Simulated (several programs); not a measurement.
## SbSBr (Janus 2H monolayer) from semi-empirical methods to plane-wave DFT

SbSBr as a Janus 2H monolayer, relaxed with r2SCAN in the unnamed code, was computed with several methods. In-plane lattice: a = 3.854 Å, b = 3.854 Å, γ = 120.0°; thickness between the outer nuclei 3.57 Å. Sb has 3 S at 2.68 Å and 3 Br at 3.04 Å; S has 3 Sb at 2.68 Å; Br has 3 Sb at 3.04 Å. (Calculated; spin-unpolarised; the phase may be known or hypothetical.)

```xyz
3
Lattice="3.8536 0.0000 0.0000 -1.9268 3.3373 0.0000 0.0000 0.0000 30.3019" Properties=species:S:1:pos:R:3 pbc="T T F"
Sb    0.0000    2.2249    9.1896
S     1.9268    1.1124   10.6899
Br    1.9268    1.1124    7.1204
```
Periodic in the plane only; c spans the vacuum.

Gaps and times are for a single point on this cell. Times are rough, from shared hosts (AMD EPYC 9R45; Arm Neoverse V1), and each method has its own mesh and cell size. PM6 (MOPAC), PM7 (MOPAC), GFN1-xTB (tblite), GFN2-xTB (tblite) treat a cluster of cells at its zone centre, which samples few k points: where these miss a band edge, the gap comes out too large for that reason alone. Gaps from k meshes are read at a limited set of points (mesh, symmetry points, PBE's band edges), so each method's own least gap may be somewhat smaller. xTB and the PM methods were fitted mostly to molecules, and can miss a solid's gap by electronvolts. Minimal bases can be far off for gaps. Times of the plane-wave rungs are withheld (a dash), since they come from other jobs, hosts and meshes; the meshes of hybrids and Hartree-Fock don't converge their gaps to the digits shown. GLLB-SC's gap includes the derivative discontinuity. d marks a direct gap, i an indirect one (no mark: not told apart).

| method | kind | gap (eV) | atoms computed | processor time |
| --- | --- | --- | --- | --- |
| GFN1-xTB (tblite) | tight binding | 3.03 | cluster | – |
| GFN2-xTB (tblite) | tight binding | 1.35 | cluster | – |
| PM7 (MOPAC) | semi-empirical | 5.60 | cluster | – |
| PM6 (MOPAC) | semi-empirical | 4.73 | cluster | – |
| light PBE (260 eV, its own mesh) | light plane-wave | 1.48 i | 3 | 5.3 s |
| PBE/single zeta (GPAW) | small basis | 1.87 i | 3 | – |
| LDA | semilocal | 1.39 i | 3 | – |
| PBE | semilocal | 1.46 i | 3 | – |
| PBE+SOC | semilocal | 1.39 i | 3 | – |
| r2SCAN | semilocal | 1.63 i | 3 | – |
| GLLB-SC (GPAW) | model potential | 2.50 | 3 | – |
| HSE06 | hybrid | 2.00 i | 3 | – |
| PBE0 | hybrid | 2.66 i | 3 | – |
| r2SCANh | hybrid | 2.08 i | 3 | – |
| Hartree-Fock | exact exchange | 6.82 i | 3 | – |
| HSE06+SOC | hybrid | 1.91 i | 3 | – |

Against HSE06 (2.00 eV) the nearest gap at the points sampled is that of r2SCANh (+0.08 eV) and the farthest that of Hartree-Fock (+4.82 eV). HSE06 is only a yardstick of convenience, and nearness to it can be luck.

Only the rows marked +SOC include spin-orbit coupling.
